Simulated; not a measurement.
# Sb started on a K site and Sb started on a K site in perovskite KNbO3, 40 atoms, charge 0, part 2 of 3

unnamed code, PAW. Earlier steps stand in the parts before.

## (3) Single point with HSE06

Contents of in.yaml:

```yaml
crystal:
  lattice:
    - [7.972960, 0.000000, 0.000000]
    - [0.000000, 7.972960, 0.000000]
    - [0.000000, 0.000000, 7.972960]
  atoms:
    - { symbol: Sb, position: [0.082395, 0.000254, 0.000597] }
    - { symbol: Sb, position: [0.582400, 0.500423, 0.500541] }
    - { symbol: K, position: [0.004956, 0.999650, 0.499940] }
    - { symbol: K, position: [0.004982, 0.499678, 0.999876] }
    - { symbol: K, position: [0.013458, 0.499552, 0.499788] }
    - { symbol: K, position: [0.513475, 0.999456, 0.999756] }
    - { symbol: K, position: [0.504943, 0.999656, 0.499912] }
    - { symbol: K, position: [0.504960, 0.499615, 0.999902] }
    - { symbol: Nb, position: [0.261258, 0.259184, 0.259474] }
    - { symbol: Nb, position: [0.261300, 0.254912, 0.745530] }
    - { symbol: Nb, position: [0.261296, 0.745247, 0.255241] }
    - { symbol: Nb, position: [0.260969, 0.741230, 0.741500] }
    - { symbol: Nb, position: [0.760952, 0.241265, 0.241527] }
    - { symbol: Nb, position: [0.761293, 0.245287, 0.755235] }
    - { symbol: Nb, position: [0.761342, 0.754976, 0.245522] }
    - { symbol: Nb, position: [0.761263, 0.759223, 0.759483] }
    - { symbol: O, position: [0.217583, 0.230259, 0.999139] }
    - { symbol: O, position: [0.250494, 0.247653, 0.499187] }
    - { symbol: O, position: [0.218105, 0.768821, 0.000230] }
    - { symbol: O, position: [0.250137, 0.751668, 0.500297] }
    - { symbol: O, position: [0.750719, 0.251652, 0.000247] }
    - { symbol: O, position: [0.717565, 0.268811, 0.500169] }
    - { symbol: O, position: [0.749872, 0.747632, 0.999221] }
    - { symbol: O, position: [0.718101, 0.730366, 0.499179] }
    - { symbol: O, position: [0.993647, 0.258014, 0.258531] }
    - { symbol: O, position: [0.994014, 0.259553, 0.738546] }
    - { symbol: O, position: [0.993975, 0.738366, 0.259717] }
    - { symbol: O, position: [0.993057, 0.737865, 0.738525] }
    - { symbol: O, position: [0.493039, 0.237840, 0.237958] }
    - { symbol: O, position: [0.494001, 0.238431, 0.760157] }
    - { symbol: O, position: [0.493979, 0.759570, 0.239132] }
    - { symbol: O, position: [0.493660, 0.757976, 0.758147] }
    - { symbol: O, position: [0.217661, 0.998807, 0.230797] }
    - { symbol: O, position: [0.217861, 0.999828, 0.768850] }
    - { symbol: O, position: [0.250105, 0.498835, 0.247713] }
    - { symbol: O, position: [0.250450, 0.499893, 0.752107] }
    - { symbol: O, position: [0.750408, 0.999919, 0.252115] }
    - { symbol: O, position: [0.750127, 0.998874, 0.747770] }
    - { symbol: O, position: [0.717805, 0.499853, 0.268939] }
    - { symbol: O, position: [0.717810, 0.498855, 0.730830] }
  symmetry: { detect: false }
kpoints:
  mp_grid: { grid: [1, 1, 1], shift: [0.25, 0.25, 0.25] }
hamiltonian:
  xc: hse06
scf:
  occupations: { method: fermi_dirac, width: 0.01 }
output:
  forces: true
  eigenvalues: true
  populations: true
  eigenstates: { kpoints: [[0.25, 0.25, 0.25]], e_range: [-6.0, 6.0], localisation: true }
  write_density: true
  write_potential: true
  elf: true
  volumetric_format: npy
```

On the command line:

```
$ dft run in.yaml --threads 8 --pin off --max-ram 13300MiB --runs-dir r --events-out ev --progress --plain
```

Log:

```text
Pseudopotentials: kind: paw
Functional definition: HSE06
  parameter a = 0.25
  parameter omega = 0.11/bohr
  exchange = pbe_x - a*pbe_x_sr(omega) + a*exact_x_sr(omega)
  correlation = pbe_c
Crystal: 40 atoms, lattice volume = 506.826 Å³
Basis set: ecut = 420 eV, 9843 PW (Γ), exchange–correlation on 108×108×108 points (8 copies of the dense FFT grid, shifted against one another)
Bands: 206, of which v1, the nominal top of the filled ones, is band 166 counted from 1 (165 counted from 0)
Symmetry: 1 space group operations
k-points: 1
Non-local potential: Sb, projectors of the file, l = 0: 2, l = 1: 2, l = 2: 2, l = 3: 2
Non-local potential: K, projectors of the file, l = 0: 3, l = 1: 2, l = 2: 2
Non-local potential: Nb, projectors of the file, l = 0: 3, l = 1: 2, l = 2: 2, l = 3: 1
Non-local potential: O, projectors of the file, l = 0: 2, l = 1: 2, l = 2: 1
PAW form: soft (Blöchl's): semilocal exchange-correlation on the pseudo side does not see the compensation charge
PAW frozen core: Sb, regenerated for the run's functional, and the local potential with it (the file was generated under x = pbe(κ = 0.804, μ = 0.2195149727645171), c = pbe(β = 0.06672455060314922))
PAW frozen core: K, regenerated for the run's functional, and the local potential with it (the file was generated under x = pbe(κ = 0.804, μ = 0.2195149727645171), c = pbe(β = 0.06672455060314922))
PAW frozen core: Nb, regenerated for the run's functional, and the local potential with it (the file was generated under x = pbe(κ = 0.804, μ = 0.2195149727645171), c = pbe(β = 0.06672455060314922))
PAW frozen core: O, regenerated for the run's functional, and the local potential with it (the file was generated under x = pbe(κ = 0.804, μ = 0.2195149727645171), c = pbe(β = 0.06672455060314922))
PAW one-centre angular grid: Sb, 590 points (default); XC on 64 Gauss nodes
PAW one-centre angular grid: K, 110 points (default); XC on 64 Gauss nodes
PAW one-centre angular grid: Nb, 590 points (default); XC on 64 Gauss nodes
PAW one-centre angular grid: O, 110 points (default); XC on 96 Gauss nodes
Initial density: superposition of atomic densities (neutral atoms: chi_scale 0, normalization atom), corrected by the library's trained network
Initial wavefunctions: pseudopotential atomic-orbital guess
Functional: x = pbe(κ = 0.804, μ = 0.2195149727645171), c = pbe(β = 0.06672455060314922), warm-up for x = pbe(κ = 0.804, μ = 0.2195149727645171) + 0.25 (exact − pbe) at short range (hse, ω = 0.20786987370883472 Å⁻¹), c = pbe(β = 0.06672455060314922); HSE06 as pw.x's `hse` composes it (authors' and Libxc's form: `xc: wpbeh`)
SCF iter   1: F=—  HF=-72265.515691 eV  |F-HF|=—  |Δ(HF+E_count)|=         —  Δρ=1.22e-2  dr2=5.31e-1  ethr=1.77e-3  ⟨swp⟩=11.0  Hψ=919  notcnv=0
preconditioner: auto → none  [insulator: Δε(μ)=0.507 eV  Ē_g=12.273 eV  σ=0.010 eV  W_gap=1.00  n_scr=146 (ndim 8)  ℏωp=25.3 eV  f_vac=0.016  D(μ)=0.00/eV (n_scr^D=0)]
SCF iter   2: F=—  HF=-72265.458887 eV  |F-HF|=—  |Δ(HF+E_count)|=   5.68e-2  Δρ=8.72e-3  dr2=4.31e-1  ethr=1.60e-4  ⟨swp⟩=7.0  Hψ=582  notcnv=0  defer=3
SCF iter   3: F=—  HF=-72265.414128 eV  |F-HF|=—  |Δ(HF+E_count)|=   4.48e-2  Δρ=4.95e-3  dr2=2.03e-1  ethr=1.30e-4  ⟨swp⟩=7.0  Hψ=555  notcnv=0  defer=2
SCF iter   4: F=—  HF=-72265.395885 eV  |F-HF|=—  |Δ(HF+E_count)|=   1.82e-2  Δρ=3.61e-3  dr2=7.78e-2  ethr=6.12e-5  ⟨swp⟩=7.0  Hψ=480  notcnv=0  defer=1
iter 5 solved again at ethr=1.74e-6 eV; its pass at ethr=2.34e-5 eV (dr2=5.79e-3 eV) is discarded
SCF iter   5: F=—  HF=-72265.383348 eV  |F-HF|=—  |Δ(HF+E_count)|=   1.25e-2  Δρ=1.24e-3  dr2=5.50e-3  ethr=1.74e-6  ⟨swp⟩=4.0  Hψ=879  notcnv=0  defer=4
SCF iter   6: F=—  HF=-72265.382995 eV  |F-HF|=—  |Δ(HF+E_count)|=   3.53e-4  Δρ=5.80e-4  dr2=1.56e-3  ethr=1.66e-6  ⟨swp⟩=8.0  Hψ=504  notcnv=0  defer=1
SCF iter   7: F=—  HF=-72265.382944 eV  |F-HF|=—  |Δ(HF+E_count)|=   5.14e-5  Δρ=2.23e-4  dr2=1.18e-4  ethr=4.70e-7  ⟨swp⟩=3.0  Hψ=374  notcnv=0  defer=1
SCF iter   8: F=—  HF=-72265.382986 eV  |F-HF|=—  |Δ(HF+E_count)|=   4.28e-5  Δρ=1.24e-4  dr2=2.27e-4  ethr=3.57e-8  ⟨swp⟩=5.0  Hψ=462  notcnv=0
SCF iter   9: F=-72265.382956 eV  HF=-72265.382964 eV  |F-HF|=8.15e-6  |Δ(HF+E_count)|=   2.20e-5  Δρ=3.91e-5  dr2=1.01e-5  ethr=3.57e-8  ⟨swp⟩=3.0  Hψ=377  notcnv=0
SCF 1 stopped early in 9 iterations: F = -72265.382956 eV  dr2 = 1.01e-5
Initial density: handed on by an earlier stage of this run
Initial wavefunctions: those handed on with the density
Functional: x = pbe(κ = 0.804, μ = 0.2195149727645171) + 0.25 (exact − pbe) at short range (hse, ω = 0.20786987370883472 Å⁻¹), c = pbe(β = 0.06672455060314922); HSE06 as pw.x's `hse` composes it (authors' and Libxc's form: `xc: wpbeh`)
Exchange kernel: α = 0.2500, screened, ω = 0.2079 Å⁻¹, Wigner–Seitz truncation, v(0) = 776.4164 eV·Å³, q-mesh 1×1×1, nearest image of the exchange supercell L = 7.97 Å, pair-density grid 40×40×40, without the augmentation charges, whose exchange is taken in its separable form (sized by the pseudopotential files, 54×54×54 at the most)
Frozen-core exchange: fock
SCF iter   1: F=—  HF=-72291.188909 eV  |F-HF|=—  |Δ(HF+E_count)|=         —  Δρ=1.46e-2  dr2=1.75e0  ethr=3.03e-8  ⟨swp⟩=16.0  Hψ=1280  notcnv=0
preconditioner: auto → none  [insulator: Δε(μ)=1.012 eV  Ē_g=14.671 eV  σ=0.010 eV  W_gap=1.00  n_scr=146 (ndim 8)  ℏωp=25.3 eV  f_vac=0.014  D(μ)=0.00/eV (n_scr^D=0)]
SCF iter   2: F=—  HF=-72290.849971 eV  |F-HF|=—  |Δ(HF+E_count)|=   3.39e-1  Δρ=1.32e-2  dr2=8.32e-1  ethr=3.03e-8  ⟨swp⟩=8.0  Hψ=1139  notcnv=0
SCF iter   3: F=—  HF=-72290.678205 eV  |F-HF|=—  |Δ(HF+E_count)|=   1.72e-1  Δρ=3.08e-3  dr2=5.49e-2  ethr=3.03e-8  ⟨swp⟩=6.0  Hψ=1026  notcnv=0
SCF iter   4: F=—  HF=-72290.827729 eV  |F-HF|=—  |Δ(HF+E_count)|=   1.50e-1  Δρ=2.46e-3  dr2=4.00e-2  ethr=3.03e-8  ⟨swp⟩=5.0  Hψ=914  notcnv=0
SCF iter   5: F=—  HF=-72290.819643 eV  |F-HF|=—  |Δ(HF+E_count)|=   8.09e-3  Δρ=1.13e-3  dr2=1.73e-2  ethr=3.03e-8  ⟨swp⟩=5.0  Hψ=877  notcnv=0
SCF iter   6: F=—  HF=-72290.817313 eV  |F-HF|=—  |Δ(HF+E_count)|=   2.33e-3  Δρ=5.38e-4  dr2=2.75e-3  ethr=3.03e-8  ⟨swp⟩=5.0  Hψ=734  notcnv=0
SCF iter   7: F=—  HF=-72290.820100 eV  |F-HF|=—  |Δ(HF+E_count)|=   2.79e-3  Δρ=5.48e-4  dr2=1.92e-3  ethr=3.03e-8  ⟨swp⟩=5.0  Hψ=667  notcnv=0
SCF iter   8: F=—  HF=-72290.819758 eV  |F-HF|=—  |Δ(HF+E_count)|=   3.42e-4  Δρ=1.81e-4  dr2=2.49e-4  ethr=3.03e-8  ⟨swp⟩=4.0  Hψ=510  notcnv=0
SCF iter   9: F=—  HF=-72290.819738 eV  |F-HF|=—  |Δ(HF+E_count)|=   1.91e-5  Δρ=6.96e-5  dr2=1.62e-4  ethr=3.03e-8  ⟨swp⟩=3.0  Hψ=412  notcnv=0
SCF iter  10: F=—  HF=-72290.820068 eV  |F-HF|=—  |Δ(HF+E_count)|=   3.29e-4  Δρ=1.56e-4  dr2=3.08e-4  ethr=1.24e-8  ⟨swp⟩=4.0  Hψ=484  notcnv=0
SCF iter  11: F=-72290.820009 eV  HF=-72290.820064 eV  |F-HF|=5.49e-5  |Δ(HF+E_count)|=   3.60e-6  Δρ=6.34e-5  dr2=2.57e-5  ethr=1.24e-8  ⟨swp⟩=3.0  Hψ=466  notcnv=0
SCF 2 stopped early in 11 iterations: F = -72290.820009 eV  dr2 = 2.57e-5
  Residual-converged pass: ⟨swp⟩=4.0  Hψ=563  notcnv=0  max |occ|·‖R‖ = 5.4e-6 eV (tolerance 6.7e-6 eV)  dr2=2.59e-5  dr2_onsite=1.04e-6  max |Δocc| = 0.0e0
[... from here the SCF cycle lines were not kept, up to the last twenty ...]
hybrid outer 1: dexx = +1.706e-1 eV, tail = 2.34e-4 eV
SCF iter   1: F=—  HF=-72290.818179 eV  |F-HF|=—  |Δ(HF+E_count)|=         —  Δρ=6.28e-5  dr2=2.07e-5  ethr=3.53e-7  ⟨swp⟩=6.0  Hψ=461  notcnv=0
preconditioner: auto → none  [insulator: Δε(μ)=1.075 eV  Ē_g=14.419 eV  σ=0.010 eV  W_gap=1.00  n_scr=146 (ndim 8)  ℏωp=25.3 eV  f_vac=0.016  D(μ)=0.00/eV (n_scr^D=0)]
SCF iter   2: F=—  HF=-72290.818189 eV  |F-HF|=—  |Δ(HF+E_count)|=   9.44e-6  Δρ=5.69e-5  dr2=3.68e-5  ethr=5.38e-9  ⟨swp⟩=3.0  Hψ=464  notcnv=0
SCF iter   3: F=—  HF=-72290.818186 eV  |F-HF|=—  |Δ(HF+E_count)|=   2.86e-6  Δρ=3.21e-5  dr2=6.47e-6  ethr=5.38e-9  ⟨swp⟩=4.0  Hψ=423  notcnv=0
SCF iter   4: F=—  HF=-72290.818186 eV  |F-HF|=—  |Δ(HF+E_count)|=   1.92e-7  Δρ=1.67e-5  dr2=3.08e-6  ethr=1.78e-9  ⟨swp⟩=5.0  Hψ=385  notcnv=0
SCF iter   5: F=—  HF=-72290.818185 eV  |F-HF|=—  |Δ(HF+E_count)|=   4.93e-7  Δρ=5.92e-6  dr2=2.57e-7  ethr=8.64e-10  ⟨swp⟩=4.0  Hψ=384  notcnv=0
SCF iter   6: F=—  HF=-72290.818185 eV  |F-HF|=—  |Δ(HF+E_count)|=   2.17e-8  Δρ=2.89e-6  dr2=3.76e-8  ethr=7.05e-11  ⟨swp⟩=6.0  Hψ=438  notcnv=0
SCF iter   7: F=—  HF=-72290.818185 eV  |F-HF|=—  |Δ(HF+E_count)|=  9.75e-10  Δρ=1.64e-6  dr2=1.27e-8  ethr=1.01e-11  ⟨swp⟩=4.0  Hψ=451  notcnv=0  defer=4
SCF iter   8: F=-72290.818185 eV  HF=-72290.818185 eV  |F-HF|=2.42e-9  |Δ(HF+E_count)|=  6.40e-10  Δρ=8.95e-7  dr2=3.58e-9  ethr=4.25e-12 (applied; sched 3.37e-12)  ⟨swp⟩=4.0  Hψ=389  notcnv=0  defer=4
SCF 3 converged in 8 iterations: F = -72290.818185 eV  dr2 = 3.58e-9
  Residual-converged pass: ⟨swp⟩=3.0  Hψ=378  notcnv=0  max |occ|·‖R‖ = 2.0e-6 eV (tolerance 2.0e-6 eV)  dr2=3.71e-9  dr2_onsite=1.72e-10  max |Δocc| = 0.0e0
hybrid outer 2: dexx = +1.306e-5 eV, tail = 3.56e-8 eV, Δε = 3.40e-3 eV (about 5.60e-5 eV left of the loop's levels), ΔF = 5.03e-3 eV/Å (tail 4.14e-4)
WARN: the filled states extend beyond the cell (their overlap across the Brillouin zone is 0.124, against 0 in a metal and nearly 1 for localised states). With one k-point a hybrid's gap, moments and forces can then be wrong. Use a denser k-mesh, or a larger cell for a defect
NSCF: frozen V_eff on 1 k-points
hybrid SCF converged: 2 outer / 19 inner (+9 warm-up), last move |dexx| = 1.31e-5 eV, tail = 3.56e-8 eV
Stability not checked: this state was not tested for a lower state beside it, because the functional holds exact exchange (a hybrid, or Hartree-Fock), whose exchange loop this test does not read (fock_operator; see scf.lower_state_search)
Free energy (F): -72290.818185 eV
Harris-Foulkes:  -72290.818185 eV  (|F-HF|=2.42e-9)
Internal energy: -72290.818185 eV  (E = F + TS)
E sigma→0 (E₀):  -72290.818185 eV
Fermi energy:    12.247082 eV
--- Per-component energies (eV) ---
  E_band       = -2411.374013
  E_kinetic    = 9361.840500
  E_local      = -21066.205093  (includes V_loc(G=0)·N_el)
  E_nonlocal   = 2835.809227
  E_hartree    = 7575.808585
  E_xc         = -3432.068693
  E_vxc        = -4111.821991  (∫ρ·V_xc dr)
  E_exx        = -984.808786  (= α·E_x^exact, valence–valence)
  E_paw        = -42106.890971  (= ΣΔE_a)
  E_vpaw       = -2613.054330  (= ΣTr[D̂ρ^β])
  E_aug_tail   = 0.058398  (compensation charges beyond the density's cutoff)
  E_ewald      = -24469.584805
  E_core_change = -4.776555  (= ΣΔE_core)
  E_smearing   = -0.000000  (= −TS)
  E_closure    = 0.000007  (closes the sum)
  Σ components = -72290.818185   (vs F -72290.818185, Δ=-1.46e-11)
--- Forces (eV/Å), atoms counted from 1 ---
  atom   1  Sb     0.50040256    -0.00213108    -0.00304058
  atom   2  Sb     0.50298612    -0.00430697     0.00473159
  atom   3  K     -0.02168718     0.00176019     0.00291400
  atom   4  K     -0.02220519     0.00159590     0.00309088
  atom   5  K     -0.01153579    -0.00011046     0.00170424
  atom   6  K     -0.01229136    -0.00042117     0.00258140
  atom   7  K     -0.02101848     0.00199671     0.00331139
  atom   8  K     -0.02100028     0.00326759     0.00377346
  atom   9  Nb     0.16383316     0.11151287     0.11105603
  atom  10  Nb     0.20512272     0.09240562    -0.09276449
  atom  11  Nb     0.19977535    -0.09899045     0.09940580
  atom  12  Nb     0.18662698    -0.13668357    -0.12877873
  atom  13  Nb     0.19070920    -0.13871291    -0.13009532
  atom  14  Nb     0.20288899    -0.09726335     0.09087297
  atom  15  Nb     0.19327534     0.09279993    -0.09697161
  atom  16  Nb     0.15966531     0.10999526     0.12244904
  atom  17  O     -0.05330810    -0.21280578     0.01768458
  atom  18  O      0.04589695     0.06637089    -0.08384849
  atom  19  O     -0.05523303     0.22027272    -0.00507687
  atom  20  O      0.04571709    -0.04758753     0.02927140
  atom  21  O      0.03727266    -0.04524573     0.03482911
  atom  22  O     -0.04767659     0.22203442     0.00143109
  atom  23  O      0.05648046     0.06695609    -0.08567102
  atom  24  O     -0.06167330    -0.21665023     0.01620400
  atom  25  O     -0.27525567    -0.02761118    -0.02906565
  atom  26  O     -0.30688831    -0.04290287     0.03690105
  atom  27  O     -0.29851819     0.03722273    -0.04308092
  atom  28  O     -0.28425558     0.05242575     0.04825675
  atom  29  O     -0.28864595     0.05302557     0.05398583
  atom  30  O     -0.30618460     0.03645712    -0.04675173
  atom  31  O     -0.30038748    -0.04310301     0.03110118
  atom  32  O     -0.27259739    -0.02698424    -0.02845726
  atom  33  O     -0.05479222     0.02164950    -0.21528049
  atom  34  O     -0.05414544     0.00272783     0.22721182
  atom  35  O      0.05402640    -0.07759982     0.07217329
  atom  36  O      0.04059561     0.04101994    -0.04878995
  atom  37  O      0.04358875     0.03910993    -0.04914257
  atom  38  O      0.05287343    -0.07965798     0.06925072
  atom  39  O     -0.05335928     0.00562733     0.22417114
  atom  40  O     -0.05925838     0.01855785    -0.22154285
  max |Σ_I F_I| component: 1.81e-4 eV/Å
--- Band table (eV) ---
  k-point 0: bands = [... 154 lower levels ..., "6.9065", "6.9606", "7.3408", "7.3614", "7.3686", "7.4698", "7.6163", "7.6600", "7.9789", "8.1843", "11.6748", "11.7112", "12.7859", "12.7986", "12.8098", "12.8926", "13.4111", "13.4365", "13.5083", "13.5647", "13.8095", "13.8651", "13.8793", "13.9461", ... 28 higher levels ...]
--- Löwdin populations: 40 sites ---
  site symbol       q [e]
     0     Sb     13.4864
     1     Sb     13.4864
     2      K      8.1944
     3      K      8.1944
     4      K      8.2033
     5      K      8.2033
     6      K      8.1944
     7      K      8.1944
     8     Nb     11.4951
     9     Nb     11.5316
    10     Nb     11.5321
    11     Nb     11.5009
    12     Nb     11.5011
    13     Nb     11.5319
    14     Nb     11.5317
    15     Nb     11.4949
    16      O      6.8220
    17      O      6.6884
    18      O      6.8204
    19      O      6.6875
    20      O      6.6871
    21      O      6.8207
    22      O      6.6889
    23      O      6.8217
    24      O      6.7399
    25      O      6.7397
    26      O      6.7391
    27      O      6.7435
    28      O      6.7437
    29      O      6.7396
    30      O      6.7392
    31      O      6.7398
    32      O      6.8219
    33      O      6.8204
    34      O      6.6887
    35      O      6.6877
    36      O      6.6876
    37      O      6.6888
    38      O      6.8206
    39      O      6.8218
  spilling = 0.005195 (of n_electrons = 332.000000)
```

It took 42 s on 8 threads of Intel Xeon 6975P-C, shared host; peak memory 2.3 GiB.

The program warns that the k points sampled are too few to trust the gap.

At the single k point (¼, ¼, ¼) the filled levels end at 11.711 eV and the empty ones begin at 12.786 eV, a spacing of 1.07 eV.

The states next to the gap (eigenstates.tsv), from the top filled level:

```csv
level (eV),spin,filling,atoms sharing it,main element,its share,largest atom
-0.04,both,2.00,16.0,Nb,0.68,–
0.00,both,2.00,15.8,Nb,0.68,–
1.07,both,0.00,17.3,Nb,0.65,–
1.09,both,0.00,16.6,Nb,0.66,–
1.10,both,0.00,17.2,Nb,0.65,–
1.18,both,0.00,16.8,Nb,0.66,–
```

The largest force by HSE06 is 0.50 eV/Å, on Sb2: the geometry is not this level's minimum.

Density in a lattice plane of the grid's cell (edges 7.97 and 7.97 Å, at 0.499 of the third edge), which holds Sb and K and O.

Values in e/Å³, 12 rows by 12 columns:
```
 2.05  0.73  0.08  0.09  0.08  0.56  2.05  0.73  0.07  0.04  0.05  0.56
 0.09  0.08  0.43  1.62  0.45  0.08  0.09  0.11  0.47  0.58  0.12  0.05
 0.02  0.08  1.49  7.59  1.56  0.09  0.03  0.23  4.04  5.70  0.43  0.04
 0.09  0.08  0.39  1.37  0.39  0.07  0.11  0.30  1.72  2.34  0.26  0.05
 1.98  0.89  0.09  0.07  0.06  0.14  0.71  2.46  0.69  0.22  0.07  0.43
 4.12  2.78  0.15  0.02  0.03  0.23  2.31 21.80  2.42  0.13  0.07  1.39
 2.00  0.90  0.09  0.07  0.06  0.14  0.69  2.35  0.68  0.22  0.07  0.44
 0.09  0.08  0.39  1.37  0.39  0.07  0.11  0.29  1.70  2.32  0.26  0.05
 0.02  0.08  1.51  7.59  1.53  0.09  0.03  0.23  4.04  5.71  0.43  0.04
 0.09  0.08  0.43  1.63  0.44  0.08  0.09  0.11  0.47  0.59  0.12  0.05
 2.04  0.72  0.08  0.09  0.08  0.56  2.04  0.72  0.08  0.04  0.05  0.56
 4.08  2.32  0.11  0.02  0.07  1.79  4.08  2.32  0.11  0.02  0.07  1.79
```
Columns run along the first of these edges and rows up along the second, over one cell in 12 and 12 even steps from the bottom left corner. Atoms in the plane (fractional): Sb at (0.58, 0.50), K at (0.00, 1.00), K at (0.01, 0.50), K at (0.50, 1.00), O at (0.25, 0.25), O at (0.25, 0.75), O at (0.72, 0.27), O at (0.72, 0.73).

ELF in the same plane.

Ten even steps from '0' (0.00) to '9' (0.87):
```
999600000599999600000699
996002430059996000100169
320058886101310157641002
000589899510002899985100
001797279710015985697200
000589898510014885797200
320047885102432489984001
997101220037543224430049
999810000287410022100399
679930000586200022100599
999810000287410022100399
997101220037543224430059
320047885102432589984001
000589898510014886797200
001797279710015985697300
000589799510002899985100
320058886101310157641002
996002430059996001100169
999600000599999600000699
589820001798589820001798
```
Columns run along the first of these edges and rows up along the second, over one cell in 24 and 20 even steps from the bottom left corner. Atoms in the plane (fractional): Sb at (0.58, 0.50), K at (0.00, 1.00), K at (0.01, 0.50), K at (0.50, 1.00), O at (0.25, 0.25), O at (0.25, 0.75), O at (0.72, 0.27), O at (0.72, 0.73).

Both are smooth fields of the valence electrons: close to the nuclei they are not physical.

The highest ELF values outside the cores: 0.85 in the shell around O, 0.6 Å from O; 0.84 beside O, off the lines to its neighbours, 0.6 Å from O; 0.79 beside Sb, off the lines to its neighbours, 1.5 Å from Sb.

(Continued in part 3 of 3.)
